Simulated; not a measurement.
# Be2Mo: one candidate structure

Aim: relax Be2Mo from this start, cadmium chloride type (R-3m, No. 166), and see where it ends.

Method: DFT PBE, scalar-relativistic, plane waves, PAW.

### Step 1. The starting structure

The structure is trigonal, space group R-3m (No. 166). Conventional cell: a = 2.894 Å, b = 2.894 Å, c = 13.111 Å, α = 90.00°, β = 90.00°, γ = 120.00°. Be (site symmetry 3m) has 3 Mo at 2.00 Å as nearest neighbours. Mo (site symmetry -3m) is surrounded by 6 Be at 2.00 Å.

As a file:

```
Be Mo
1.0
     1.44705    0.83546    4.37047
    -1.44705    0.83546    4.37047
     0.00000   -1.67091    4.37047
Be Mo
2 1
Cartesian
  0.0000 0.0000 9.8336
  0.0000 0.0000 3.2779
  0.0000 0.0000 0.0000
```

### Step 2. Quick check of gap, pressure and forces

Contents of input.yaml:

```yaml
crystal:
  lattice:
    - [1.4470534055, 0.8354566732, 4.3704714596]
    - [-1.4470534055, 0.8354566732, 4.3704714596]
    - [0.0, -1.6709133464, 4.3704714596]
  atoms:
    - { symbol: Be, position: [0.75, 0.75, 0.75] }
    - { symbol: Be, position: [0.25, 0.25, 0.25] }
    - { symbol: Mo, position: [0.0, 0.0, 0.0] }
basis:
  ecutwfc: 420
kpoints:
  mp_grid: { grid: [6, 6, 6] }
hamiltonian:
  xc: pbe
scf:
  occupations: { method: gaussian, width: 0.1 }
  lower_state_search: "off"
output:
  forces: true
  stress: true
  eigenvalues: true
```

Launch:

```
$ dft run input.yaml --threads 1 --pin off --max-ram 2560MiB --backend cpu --events-out ev --progress --plain --runs-dir out
```

The log of the run, cut to the lines that bear on the results:

```text
Warning: RAYON_NUM_THREADS=1 ignored (pool sized by the plan → 1); use --threads N
[...]
Pseudopotentials: kind: paw
Pseudopotential: Be, paw, valence charge 2, recommended cutoff 420 eV (normal), Be.paw
Pseudopotential: Mo, paw, valence charge 14, recommended cutoff 420 eV (normal), Mo.paw
Functional definition: PBE
[...]
Crystal: 3 atoms, lattice volume = 31.702 Å³
Basis set: ecut = 420 eV, 627 PW (Γ), FFT grids on a1−a3, a2−a3, a3, exchange–correlation on 40×40×64 points (8 copies of the dense FFT grid, shifted against one another)
Bands: 13, of which v1, the nominal top of the filled ones, is band 9 counted from 1 (8 counted from 0)
Symmetry: 12 space group operations
Space group: R-3m (ITA 166), of the structure as read, at distance tolerance 3.2e-5 Å
k-points: 32 of 216
[...]
SCF iter   1: F=—  HF=-5135.707286 eV  |F-HF|=—  |Δ(HF+E_count)|=         —  Δρ=7.96e-3  dr2=6.19e-3  ethr=1.77e-3  ⟨swp⟩=5.4  Hψ=2606  notcnv=0
[...]
SCF iter   6: F=-5135.709326 eV  HF=-5135.709326 eV  |F-HF|=9.94e-10  |Δ(HF+E_count)|=   4.95e-8  Δρ=4.20e-6  dr2=2.98e-9  ethr=5.56e-10  ⟨swp⟩=4.6  Hψ=1475  notcnv=0
[...]
SCF converged after 6 iterations
Free energy (F): -5135.709326 eV
[...]
E sigma→0 (E₀):  -5135.706714 eV
Entropy (-TS):   -0.005223 eV (-1.741 meV/atom)
Fermi energy:    12.972102 eV
[...]
--- Forces (eV/Å), atoms counted from 1 ---
  atom   1  Be     0.00000000     0.00000000     6.40760975
  atom   2  Be     0.00000000    -0.00000000    -6.40760975
  atom   3  Mo     0.00000000     0.00000000     0.00000000
[...]
--- Stress (GPa, compression-positive) ---
       75.765662       0.000000      -0.000000
        0.000000      75.765662       0.000000
        0.000000       0.000000      52.969709
  P = ⅓ Tr σ = 68.1670 GPa (681.670 kbar)
--- Band table (eV; the first three rows and the last of 32) ---
  k-point 0: bands = ["-46.2753", "-20.6068", "-20.1754", "-20.1754", "5.4541", "8.0061", "11.0895", "11.0895", "14.1513", "14.6544", "14.6544", "18.7520", "22.3922"]
[...]
```

Wall time 0.61 s (1 thread of INTEL XEON PLATINUM 8581C at 2.30GHz (Emerald Rapids), shared host); peak memory 0.34 GiB.

Read-out: pressure 68.2 GPa, largest force 6.41 eV/Å, gap on this mesh none (metal). With stress or forces this large, a rough relaxation on a coarse mesh goes ahead of the careful one.

### Step 3. Rough relaxation on the coarse mesh

input.yaml, as its differences from that of step 2:

```diff
@@ -22 +22,6 @@
   eigenvalues: true
+relax:
+  adjacent_minimum: "off"
+  f_tol: 0.04
+  max_steps: 70
+  cell: { stress_tol: 0.4 }
```

Launch:

```
$ dft run input.yaml --threads 1 --pin off --max-ram 2560MiB --backend cpu --events-out ev --progress --plain --runs-dir out
```

The log of the run:

```text
Warning: RAYON_NUM_THREADS=1 ignored (pool sized by the plan → 1); use --threads N
basis.fft_grid_basis auto: the FFT boxes are laid along the combinations [[1, 0, -1], [0, 1, -1], [0, 0, 1]] of the cell's own vectors, 2.894, 2.894 and 4.679 Å long. The dense box has 20×20×32 points. Along the cell's own vectors, as sized, it would have 32×32×32, 2.56 times as many. Of the 12 symmetry operations that the crystal satisfies within crystal.symmetry.tolerance (time reversal apart; of a slab, those that keep its plane) the dense box along the cell's own vectors carries 12, and the one as laid loses 8 of those. basis.fft_grid_basis: typed keeps the cell's own vectors: state it where this run's energies or levels are differenced outside the engine with another run's, or held beside a run that keeps those vectors.
Engine: dft, x86_64-unknown-linux-gnu
[... 4 set-up lines as earlier in the session ...]
  parameter kappa = 0.804
  parameter beta = 0.06672455060314922
  exchange = pbe_x(kappa = kappa, mu = beta*pi^2/3)
  correlation = pbe_c(beta = beta)
Crystal: 3 atoms, lattice volume = 31.702 Å³
Basis set: ecut = 420 eV, 627 PW (Γ), FFT grids on a1−a3, a2−a3, a3, exchange–correlation on 40×40×64 points (8 copies of the dense FFT grid, shifted against one another)
Bands: 13, of which v1, the nominal top of the filled ones, is band 9 counted from 1 (8 counted from 0)
[... 2 set-up lines as earlier in the session ...]
k-points: 32 of 216
Non-local potential: Be, projectors of the file, l = 0: 2, l = 1: 2, l = 2: 1
Non-local potential: Mo, projectors of the file, l = 0: 3, l = 1: 2, l = 2: 2, l = 3: 1
PAW form: soft (Blöchl's): semilocal exchange-correlation on the pseudo side does not see the compensation charge
PAW one-centre angular grid: Be, 110 points (default); XC on 64 Gauss nodes
PAW one-centre angular grid: Mo, 590 points (default); XC on 64 Gauss nodes
Initial density: superposition of atomic densities (neutral atoms: chi_scale 0, normalization atom), corrected by the library's trained network
Initial wavefunctions: pseudopotential atomic-orbital guess
Functional: x = pbe(κ = 0.804, μ = 0.2195149727645171), c = pbe(β = 0.06672455060314922)
SCF iter   1: F=—  HF=-5135.707286 eV  |F-HF|=—  |Δ(HF+E_count)|=         —  Δρ=7.96e-3  dr2=6.19e-3  ethr=1.77e-3  ⟨swp⟩=5.4  Hψ=2606  notcnv=0
preconditioner: auto → none  [metal: Δε(μ)=0.078 eV  Ē_g=6.994 eV  σ=0.100 eV  W_gap=0.42  n_scr=2 (ndim 8)  ℏωp=20.9 eV  f_vac=0.000  D(μ)=1.04/eV (n_scr^D=2)  sad-step TF]
SCF iter   2: F=—  HF=-5135.709002 eV  |F-HF|=—  |Δ(HF+E_count)|=   1.72e-3  Δρ=4.64e-3  dr2=2.56e-3  ethr=3.44e-5  ⟨swp⟩=1.0  Hψ=672  notcnv=0
SCF iter   3: F=—  HF=-5135.709356 eV  |F-HF|=—  |Δ(HF+E_count)|=   3.54e-4  Δρ=3.36e-4  dr2=3.93e-5  ethr=1.42e-5  ⟨swp⟩=2.6  Hψ=698  notcnv=0
SCF iter   4: F=—  HF=-5135.709326 eV  |F-HF|=—  |Δ(HF+E_count)|=   2.94e-5  Δρ=1.06e-4  dr2=3.46e-6  ethr=2.19e-7  ⟨swp⟩=2.2  Hψ=595  notcnv=0
SCF iter   5: F=—  HF=-5135.709325 eV  |F-HF|=—  |Δ(HF+E_count)|=   6.81e-7  Δρ=2.46e-5  dr2=1.17e-7  ethr=1.92e-8  ⟨swp⟩=2.6  Hψ=630  notcnv=0
SCF iter   6: F=-5135.709326 eV  HF=-5135.709326 eV  |F-HF|=9.97e-10  |Δ(HF+E_count)|=   4.95e-8  Δρ=4.19e-6  dr2=2.98e-9  ethr=5.56e-10  ⟨swp⟩=4.6  Hψ=1475  notcnv=0
SCF 1 converged in 6 iterations: F = -5135.709326 eV  dr2 = 2.98e-9
relax step   1: F+E_penalty+E_count = -5135.70932554 eV  Δ(F+E_penalty+E_count) = +0.000e0 eV  max|allowed force component| = 6.408e0 eV/Å  Δτ_max = 0.0000 Å  P = +68.167 GPa  Ω = 31.702 Å³  (6 SCF iters, dr2 threshold 1.00e-7 eV, accepted)
Crystal: 3 atoms, lattice volume = 33.783 Å³
Basis set: ecut = 420 eV, 657 PW (Γ), FFT grids on a1−a3, a2−a3, a3, exchange–correlation on 40×40×64 points (8 copies of the dense FFT grid, shifted against one another)
Initial density: handed on by an earlier stage of this run
Initial wavefunctions: those handed on with the density
SCF iter   1: F=—  HF=-5138.570608 eV  |F-HF|=—  |Δ(HF+E_count)|=         —  Δρ=4.24e-2  dr2=1.81e0  ethr=3.10e-3  ⟨swp⟩=5.2  Hψ=2571  notcnv=0
preconditioner: auto → none  [metal: Δε(μ)=0.024 eV  Ē_g=6.232 eV  σ=0.100 eV  W_gap=0.14  n_scr=8 (ndim 8)  ℏωp=20.2 eV  f_vac=0.000  D(μ)=2.00/eV (n_scr^D=22)]
SCF iter   2: F=—  HF=-5138.218199 eV  |F-HF|=—  |Δ(HF+E_count)|=   3.52e-1  Δρ=9.35e-3  dr2=2.68e-2  ethr=3.10e-3  ⟨swp⟩=2.4  Hψ=868  notcnv=0  defer=2
SCF iter   3: F=—  HF=-5138.213017 eV  |F-HF|=—  |Δ(HF+E_count)|=   5.18e-3  Δρ=3.73e-3  dr2=3.06e-3  ethr=1.49e-4  ⟨swp⟩=2.2  Hψ=634  notcnv=0  defer=2
SCF iter   4: F=—  HF=-5138.212973 eV  |F-HF|=—  |Δ(HF+E_count)|=   4.47e-5  Δρ=8.39e-4  dr2=1.14e-4  ethr=1.70e-5  ⟨swp⟩=1.8  Hψ=496  notcnv=0  defer=2
SCF iter   5: F=—  HF=-5138.213025 eV  |F-HF|=—  |Δ(HF+E_count)|=   5.23e-5  Δρ=7.44e-5  dr2=4.95e-7  ethr=6.34e-7  ⟨swp⟩=2.2  Hψ=700  notcnv=0  defer=2
SCF iter   6: F=-5138.213025 eV  HF=-5138.213025 eV  |F-HF|=4.50e-9  |Δ(HF+E_count)|=   2.97e-7  Δρ=5.43e-6  dr2=7.93e-9  ethr=1.67e-9  ⟨swp⟩=5.4  Hψ=1879  notcnv=0
SCF 2 converged in 6 iterations: F = -5138.213025 eV  dr2 = 7.93e-9
relax step   2: F+E_penalty+E_count = -5138.21302511 eV  Δ(F+E_penalty+E_count) = -2.504e0 eV  max|allowed force component| = 3.776e0 eV/Å  Δτ_max = 0.1782 Å  P = +28.258 GPa  Ω = 33.783 Å³  energy of the carried Pulay correction = -5.755e-4 eV  (6 SCF iters, dr2 threshold 3.00e-7 eV, accepted)
Crystal: 3 atoms, lattice volume = 34.345 Å³
Basis set: ecut = 420 eV, 675 PW (Γ), FFT grids on a1−a3, a2−a3, a3, exchange–correlation on 40×40×64 points (8 copies of the dense FFT grid, shifted against one another)
SCF iter   1: F=—  HF=-5139.844247 eV  |F-HF|=—  |Δ(HF+E_count)|=         —  Δρ=4.93e-2  dr2=2.50e0  ethr=3.10e-3  ⟨swp⟩=5.2  Hψ=2368  notcnv=0
preconditioner: auto → none  [metal: Δε(μ)=0.040 eV  Ē_g=5.934 eV  σ=0.100 eV  W_gap=0.22  n_scr=8 (ndim 8)  ℏωp=20.0 eV  f_vac=0.000  D(μ)=2.98/eV (n_scr^D=28)]
SCF iter   2: F=—  HF=-5139.404152 eV  |F-HF|=—  |Δ(HF+E_count)|=   4.40e-1  Δρ=1.18e-2  dr2=6.24e-2  ethr=3.10e-3  ⟨swp⟩=2.3  Hψ=884  notcnv=0
SCF iter   3: F=—  HF=-5139.387741 eV  |F-HF|=—  |Δ(HF+E_count)|=   1.64e-2  Δρ=5.71e-3  dr2=1.66e-2  ethr=3.47e-4  ⟨swp⟩=2.6  Hψ=780  notcnv=0
SCF iter   4: F=—  HF=-5139.385757 eV  |F-HF|=—  |Δ(HF+E_count)|=   1.98e-3  Δρ=2.08e-3  dr2=1.55e-3  ethr=9.20e-5  ⟨swp⟩=1.1  Hψ=418  notcnv=0
SCF iter   5: F=—  HF=-5139.385567 eV  |F-HF|=—  |Δ(HF+E_count)|=   1.89e-4  Δρ=4.37e-4  dr2=5.87e-5  ethr=8.62e-6  ⟨swp⟩=1.6  Hψ=471  notcnv=0
SCF iter   6: F=—  HF=-5139.385590 eV  |F-HF|=—  |Δ(HF+E_count)|=   2.22e-5  Δρ=5.41e-5  dr2=1.08e-6  ethr=3.26e-7  ⟨swp⟩=2.2  Hψ=536  notcnv=0
SCF iter   7: F=-5139.385590 eV  HF=-5139.385590 eV  |F-HF|=8.64e-10  |Δ(HF+E_count)|=   3.31e-8  Δρ=3.52e-6  dr2=2.94e-9  ethr=1.67e-9  ⟨swp⟩=5.1  Hψ=1844  notcnv=0
SCF 3 converged in 7 iterations: F = -5139.385590 eV  dr2 = 2.94e-9
relax step   3: F+E_penalty+E_count = -5139.38558954 eV  Δ(F+E_penalty+E_count) = -1.173e0 eV  max|allowed force component| = 1.959e0 eV/Å  Δτ_max = 0.1999 Å  P = +11.258 GPa  Ω = 34.345 Å³  energy of the carried Pulay correction = -7.248e-4 eV  (7 SCF iters, dr2 threshold 3.00e-7 eV, accepted)
[... from here on, the SCF cycles and remarks between the steps are left out ...]
relax step   4: F+E_penalty+E_count = -5139.85948187 eV  Δ(F+E_penalty+E_count) = -4.739e-1 eV  max|allowed force component| = 3.767e-1 eV/Å  Δτ_max = 0.1948 Å  P = +4.673 GPa  Ω = 34.245 Å³  energy of the carried Pulay correction = -6.985e-4 eV  (7 SCF iters, dr2 threshold 3.00e-7 eV, accepted)
relax step   5: F+E_penalty+E_count = -5139.99135759 eV  Δ(F+E_penalty+E_count) = -1.319e-1 eV  max|allowed force component| = 5.465e-1 eV/Å  Δτ_max = 0.0095 Å  P = +1.348 GPa  Ω = 34.765 Å³  energy of the carried Pulay correction = -8.346e-4 eV  (6 SCF iters, dr2 threshold 3.00e-7 eV, accepted)
relax step   6: F+E_penalty+E_count = -5140.10956262 eV  Δ(F+E_penalty+E_count) = -1.182e-1 eV  max|allowed force component| = 1.107e-1 eV/Å  Δτ_max = 0.0581 Å  P = +0.435 GPa  Ω = 35.206 Å³  energy of the carried Pulay correction = -9.485e-4 eV  (6 SCF iters, dr2 threshold 3.00e-7 eV, accepted)
relax step   7: F+E_penalty+E_count = -5140.18689976 eV  Δ(F+E_penalty+E_count) = -7.734e-2 eV  max|allowed force component| = 1.784e-1 eV/Å  Δτ_max = 0.0055 Å  P = -1.303 GPa  Ω = 35.552 Å³  energy of the carried Pulay correction = -1.037e-3 eV  (6 SCF iters, dr2 threshold 3.00e-7 eV, accepted)
relax step   8: F+E_penalty+E_count = -5140.25037499 eV  Δ(F+E_penalty+E_count) = -6.348e-2 eV  max|allowed force component| = 5.192e-2 eV/Å  Δτ_max = 0.0292 Å  P = +0.946 GPa  Ω = 35.171 Å³  energy of the carried Pulay correction = -9.395e-4 eV  (6 SCF iters, dr2 threshold 3.00e-7 eV, accepted)
relax step   9: F+E_penalty+E_count = -5140.33470429 eV  Δ(F+E_penalty+E_count) = -8.433e-2 eV  max|allowed force component| = 1.630e-1 eV/Å  Δτ_max = 0.0146 Å  P = +0.427 GPa  Ω = 35.246 Å³  energy of the carried Pulay correction = -9.588e-4 eV  (6 SCF iters, dr2 threshold 3.00e-7 eV, accepted)
relax step  10: F+E_penalty+E_count = -5140.38787003 eV  Δ(F+E_penalty+E_count) = -5.317e-2 eV  max|allowed force component| = 1.136e-1 eV/Å  Δτ_max = 0.0047 Å  P = +1.595 GPa  Ω = 34.819 Å³  energy of the carried Pulay correction = -8.488e-4 eV  (6 SCF iters, dr2 threshold 3.00e-7 eV, accepted)
relax step  11: F+E_penalty+E_count = -5140.38986425 eV  Δ(F+E_penalty+E_count) = -1.994e-3 eV  max|allowed force component| = 7.482e-2 eV/Å  Δτ_max = 0.0079 Å  P = +0.192 GPa  Ω = 35.011 Å³  energy of the carried Pulay correction = -8.985e-4 eV  (6 SCF iters, dr2 threshold 3.00e-7 eV, accepted)
relax step  12: F+E_penalty+E_count = -5140.39004972 eV  Δ(F+E_penalty+E_count) = -1.855e-4 eV  max|allowed force component| = 6.060e-2 eV/Å  Δτ_max = 0.0082 Å  P = -0.619 GPa  Ω = 35.243 Å³  energy of the carried Pulay correction = -9.582e-4 eV  (6 SCF iters, dr2 threshold 3.00e-7 eV, accepted)
relax step  13: F+E_penalty+E_count = -5140.39076257 eV  Δ(F+E_penalty+E_count) = -7.129e-4 eV  max|allowed force component| = 1.247e-3 eV/Å  Δτ_max = 0.0045 Å  P = +0.030 GPa  Ω = 35.086 Å³  energy of the carried Pulay correction = -9.178e-4 eV  (6 SCF iters, dr2 threshold 3.00e-7 eV, accepted)
relax step  14: F+E_penalty+E_count = -5140.45223748 eV  Δ(F+E_penalty+E_count) = -6.147e-2 eV  max|allowed force component| = 1.397e-2 eV/Å  Δτ_max = 0.0000 Å  P = +2.082 GPa  Ω = 35.086 Å³  stress off target by 5.74e0 GPa  SCF on the basis re-selected at this cell (its energy is not comparable with the rows above)  (6 SCF iters)
relax step  15: F+E_penalty+E_count = -5140.46530294 eV  Δ(F+E_penalty+E_count) = -1.307e-2 eV  max|allowed force component| = 8.346e-3 eV/Å  Δτ_max = 0.0048 Å  P = +0.597 GPa  Ω = 35.480 Å³  energy of the carried Pulay correction = -1.041e-4 eV  (6 SCF iters, dr2 threshold 3.00e-7 eV, accepted)
relax step  16: F+E_penalty+E_count = -5140.46699123 eV  Δ(F+E_penalty+E_count) = -1.688e-3 eV  max|allowed force component| = 3.960e-3 eV/Å  Δτ_max = 0.0028 Å  P = -0.035 GPa  Ω = 35.662 Å³  energy of the carried Pulay correction = -1.544e-4 eV  (6 SCF iters, dr2 threshold 3.00e-7 eV, accepted)
Basis set: ecut = 420 eV, 721 PW (Γ), FFT grids on a1−a3, a2−a3, a3, exchange–correlation on 36×36×90 points (8 copies of the dense FFT grid, shifted against one another)
iter 1 solved again at ethr=1.59e-8 eV; its pass at ethr=3.10e-3 eV (dr2=2.86e-6 eV) is discarded
SCF iter   1: F=—  HF=-5140.467187 eV  |F-HF|=—  |Δ(HF+E_count)|=         —  Δρ=8.68e-5  dr2=1.33e-7  ethr=1.59e-8  ⟨swp⟩=3.0  Hψ=3698  notcnv=0
preconditioner: auto → none  [metal: Δε(μ)=0.006 eV  Ē_g=6.012 eV  σ=0.100 eV  W_gap=0.03  n_scr=4 (ndim 8)  ℏωp=19.7 eV  f_vac=0.000  D(μ)=2.29/eV (n_scr^D=30)]
SCF iter   2: F=—  HF=-5140.467166 eV  |F-HF|=—  |Δ(HF+E_count)|=   2.12e-5  Δρ=4.30e-5  dr2=2.94e-8  ethr=7.36e-10  ⟨swp⟩=2.4  Hψ=701  notcnv=0
SCF iter   3: F=—  HF=-5140.467167 eV  |F-HF|=—  |Δ(HF+E_count)|=   9.87e-7  Δρ=3.90e-6  dr2=2.58e-9  ethr=1.63e-10  ⟨swp⟩=2.8  Hψ=716  notcnv=0
iter 4 did not close the SCF: its close was put off for the readings that it lacked (scf_convergence_deferred on its scf_iter line)
SCF iter   4: F=-5140.467167 eV  HF=-5140.467167 eV  |F-HF|=3.40e-10  |Δ(HF+E_count)|=   7.14e-9  Δρ=8.73e-7  dr2=4.69e-11  ethr=1.43e-11  ⟨swp⟩=1.3  Hψ=429  notcnv=0
iter 5 did not close the SCF: its close was put off for the readings that it lacked (scf_convergence_deferred on its scf_iter line)
SCF iter   5: F=-5140.467167 eV  HF=-5140.467167 eV  |F-HF|=6.37e-12  |Δ(HF+E_count)|=  3.50e-10  Δρ=1.49e-7  dr2=8.94e-12  ethr=1.00e-12  ⟨swp⟩=1.9  Hψ=513  notcnv=0
SCF iter   6: F=-5140.467167 eV  HF=-5140.467167 eV  |F-HF|=9.09e-13  |Δ(HF+E_count)|=  9.09e-13  Δρ=2.90e-8  dr2=9.30e-14  ethr=1.00e-12  ⟨swp⟩=1.3  Hψ=974  notcnv=0
SCF 17 converged in 6 iterations: F = -5140.467167 eV  dr2 = 9.30e-14
relax step  17: F+E_penalty+E_count = -5140.46716718 eV  Δ(F+E_penalty+E_count) = -1.759e-4 eV  max|allowed force component| = 3.983e-3 eV/Å  Δτ_max = 0.0000 Å  P = -0.035 GPa  Ω = 35.662 Å³  stress off target by 9.21e-2 GPa  SCF on the basis re-selected at this cell (its energy is not comparable with the rows above)  (6 SCF iters)
basis re-selected at this cell: Δ(F+E_penalty+E_count) = -1.759e-4 eV, ΔP = -0.000 GPa vs the last step (what re-selecting the basis moved, of the pressure what is left beyond the Pulay correction that the steps carried, after the strain that the cell walked since its last selection, with what the two solves' SCF thresholds leave and, on support functions, any second-order correction that the steps lacked; it is no measure of the basis error at this ecutwfc). The dense FFT grid was sized anew with the basis: this SCF ran on 18×18×45 points, the steps before it on 18×18×40, so part of this shift can come from that change (see relax.cell in the input reference). This SCF's stress stands 9.21e-2 GPa from its target on what of the cell is left free (relax.cell.stress_tol is 4.00e-1 GPa) and its largest allowed force component is 3.98e-3 eV/Å (relax.f_tol is 4.00e-2 eV/Å): within both
SCF converged after 6 iterations
Free energy (F): -5140.467167 eV
Harris-Foulkes:  -5140.467167 eV  (|F-HF|=9.09e-13)
Internal energy: -5140.455713 eV  (E = F + TS)
E sigma→0 (E₀):  -5140.461440 eV
Entropy (-TS):   -0.011455 eV (-3.818 meV/atom)
Fermi energy:    12.286920 eV
--- Per-component energies (eV) ---
  E_band       = -140.518608
  E_kinetic    = 480.180246
  E_local      = -1761.256293  (includes V_loc(G=0)·N_el)
  E_nonlocal   = 152.440823
  E_hartree    = 702.079314
  E_xc         = -221.599355
  E_vxc        = -268.784254  (∫ρ·V_xc dr)
  E_paw        = -3320.637543  (= ΣΔE_a)
  E_vpaw       = -147.257800  (= ΣTr[D̂ρ^β])
  E_aug_tail   = 0.000044  (compensation charges beyond the density's cutoff)
  E_ewald      = -1171.662947
  E_smearing   = -0.011455  (= −TS)
  E_closure    = -0.000000  (closes the sum)
  Σ components = -5140.467167   (vs F -5140.467167, Δ=0.00e0)
--- Forces (eV/Å), atoms counted from 1 ---
  atom   1  Be     0.00000000    -0.00000000     0.00398301
  atom   2  Be    -0.00000000     0.00000000    -0.00398301
  atom   3  Mo     0.00000000     0.00000000    -0.00000000
  max |Σ_I F_I| component: 2.31e-18 eV/Å
--- Stress (GPa, compression-positive) ---
       -0.092060       0.000000      -0.000000
        0.000000      -0.092060      -0.000000
       -0.000000      -0.000000       0.080113
  P = ⅓ Tr σ = -0.0347 GPa (-0.347 kbar)
--- Band table (eV; the first three rows and the last of 32) ---
  k-point 0: bands = ["-48.5997", "-22.7607", "-21.6812", "-21.6812", "3.5750", "7.0374", "8.0472", "10.1891", "11.7180", "11.7180", "14.9771", "14.9771", "20.8497"]
  k-point 1: bands = ["-48.5225", "-22.6864", "-22.1481", "-21.7859", "4.2692", "7.8720", "8.2751", "10.6950", "11.0096", "12.7987", "13.9579", "14.5578", "20.5824"]
  k-point 2: bands = ["-48.3648", "-23.0269", "-22.5350", "-21.9896", "6.1517", "8.0035", "8.2100", "11.2579", "12.2823", "13.5555", "13.8025", "15.5492", "16.9893"]
  k-point 31: bands = ["-48.5997", "-22.7608", "-21.6812", "-21.6812", "4.2939", "5.2644", "8.4320", "11.4592", "11.7185", "11.7185", "14.9892", "14.9892", "19.1537"]
--- Relaxed structure (15 steps of the walk, 15 accepted, 2 SCFs on fresh bases) ---
  F+E_penalty+E_count = -5140.46716718 eV   max|allowed force component| = 3.983e-3 eV/Å   (the final SCF, on the basis selected at the relaxed cell)
  cell:  # Å, volume = 35.6617 Å³
    - [1.3252812640355671, 0.7651514945429022, 5.861322814883267]
    - [-1.3252812640355671, 0.7651514945429022, 5.861322814883267]
    - [1.0996167804339114e-33, -1.530302989085804, 5.861322814883267]
  atoms:
    - { symbol: Be, position: [0.7841661355140161, 0.7841661355140161, 0.7841661355140163] }
    - { symbol: Be, position: [0.21583386448598404, 0.21583386448598404, 0.21583386448598416] }
    - { symbol: Mo, position: [1.3671656924680022e-18, 1.3671656924680022e-18, 1.367165692468002e-18] }
```

It took 11 s on 1 thread of INTEL XEON PLATINUM 8581C at 2.30GHz (Emerald Rapids), shared host; peak memory 0.37 GiB.

Relaxation path:

| step | E - E(step 1) (eV/cell) | largest force component (eV/Å) | pressure (GPa) | volume (Å³) |
| --- | --- | --- | --- | --- |
| 1 | 0.0000 | 6.4076 | 68.17 | 31.70 |
| 2 | -2.5037 | 3.7765 | 28.26 | 33.78 |
| 3 | -3.6763 | 1.9586 | 11.26 | 34.35 |
| 4 | -4.1502 | 0.3767 | 4.67 | 34.25 |
| 5 | -4.2820 | 0.5465 | 1.35 | 34.76 |
| 6 | -4.4002 | 0.1107 | 0.43 | 35.21 |
| 7 | -4.4776 | 0.1784 | -1.30 | 35.55 |
| 8 | -4.5410 | 0.0519 | 0.95 | 35.17 |
| 9 | -4.6254 | 0.1630 | 0.43 | 35.25 |
| 10 | -4.6785 | 0.1136 | 1.59 | 34.82 |
| 11 | -4.6805 | 0.0748 | 0.19 | 35.01 |
| 12 | -4.6807 | 0.0606 | -0.62 | 35.24 |
| 13 | -4.6814 | 0.0012 | 0.03 | 35.09 |
| 14 | -4.7429 | 0.0140 | 2.08 | 35.09 |
| 15 | -4.7560 | 0.0083 | 0.60 | 35.48 |
| 16 | -4.7577 | 0.0040 | -0.03 | 35.66 |
| 17 | -4.7578 | 0.0040 | -0.03 | 35.66 |

Step 1 is the start. Steps 14, 17 each repeat the geometry before them on a plane-wave basis chosen anew, so the energy can jump there without any move.

Lengths and angles in the start's conventional setting:

|  | before | after | change |
| --- | --- | --- | --- |
| a (Å) | 2.894 | 2.651 | -8.4 % |
| b (Å) | 2.894 | 2.651 | -8.4 % |
| c (Å) | 13.111 | 17.584 | +34.1 % |
| volume (Å³/atom) | 10.57 | 11.89 | +12.5 % |
| shortest distance (Å) | 1.996 | 2.309 | +15.7 % |
| space group (0.01 Å) | R-3m | R-3m | same |

The run keeps the 12 symmetry operations of the start, so it could not have lowered the symmetry.

[end of part 1 of 2]
